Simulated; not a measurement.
**LiPb: response to strain**

LiPb is deformed so: z strained by +1 % at fixed volume. What stress and forces result, by LAPW, PAW and all-electron datasets made for the crystal?

Method: DFT PBE, scalar-relativistic.

1 further run of the same task is left out (set aside as unsound or not needed). Runs told in other sessions of the task aren't counted.

## (1) The structure to begin with

The structure is cubic, space group Pm-3m (No. 221). Conventional cell: a = 3.522 Å, b = 3.522 Å, c = 3.522 Å, α = 90.00°, β = 90.00°, γ = 90.00°. Li (site symmetry m-3m) has 8 Pb at 3.05 Å in its first shell of neighbours. Pb (site symmetry m-3m) is surrounded by 8 Li at 3.05 Å.

Coordinates:

```
Li Pb
1.0
     3.52200    0.00000    0.00000
     0.00000    3.52200    0.00000
     0.00000    0.00000    3.52200
Li Pb
1 1
Direct
  0.50000 0.50000 0.50000
  0.00000 0.00000 0.00000
```

Atoms are numbered in the order of the input: Li1, Pb2.

## (2) After the deformation

Space group Pm-3m before, P4/mmm after.

## (3) Full-potential LAPW

The input, input.yaml:

```yaml
crystal:
  lattice:
    - [3.5045209839, 0.0, 0.0]
    - [0.0, 3.5045209839, 0.0]
    - [0.0, 0.0, 3.55722]
  atoms:
    - { symbol: Li, position: [0.5, 0.5, 0.5] }
    - { symbol: Pb, position: [0.0, 0.0, 0.0] }
kpoints:
  mp_grid: { grid: [10, 10, 10] }
scf:
  occupations: { method: fermi_dirac, width: 0.03 }
hamiltonian:
  xc: pbe
  pseudopotentials: { kind: all_electron, lapw: { basis_error: 0.0005 } }
output:
  forces: true
  stress: true
  eigenvalues: true
```

Run with:

```
dft run input.yaml --threads 1 --pin off --max-ram 2048MiB --backend cpu --events-out ev --progress --plain --runs-dir out
```

## (4) Frozen-core PAW

input.yaml, as its differences from that of step 3:

```diff
@@ -14,3 +14,3 @@
   xc: pbe
-  pseudopotentials: { kind: all_electron, lapw: { basis_error: 0.0005 } }
+  pseudopotentials: { kind: paw }
 output:
@@ -19 +19,2 @@
   eigenvalues: true
+  efg: { contact_densities: true }
```

## (5) Datasets made for this crystal

input.yaml, as its differences from that of step 4:

```diff
@@ -14,3 +14,3 @@
   xc: pbe
-  pseudopotentials: { kind: paw }
+  pseudopotentials: { kind: all_electron, datasets: crystal }
 output:
```

(Steps that only read results are left out.)

Before running it: what results should come out? Wanted: pressure; largest shear or deviatoric stress.

As calculated:

| quantity | value |
| --- | --- |
| pressure | LAPW 1.39, PAW 1.39, crystal datasets 1.39 GPa |
| largest shear or deviatoric stress (LAPW) | 0.30 GPa |

The largest part of the stress beyond the pressure is 0.30 GPa in size, in the zz component; the atoms are carried along and not relaxed. No run of the undeformed cell stands beside it, so pressure and stress hold what the given cell had before the change, as far as its symmetry allows. PAW: stress within 0.01 GPa of LAPW. Crystal datasets: stress within 0.01 GPa of LAPW. Spin-orbit coupling is left out, though the cell holds Pb; in elements this heavy it can shift bands and gaps by tenths of an eV.

Timing: 3 timed runs behind this (inputs of 2 atoms) took 4.3 to 15 s of wall time each, on one thread of Arm Neoverse V2. The hosts were shared, so the times are rough. The program was a development build.
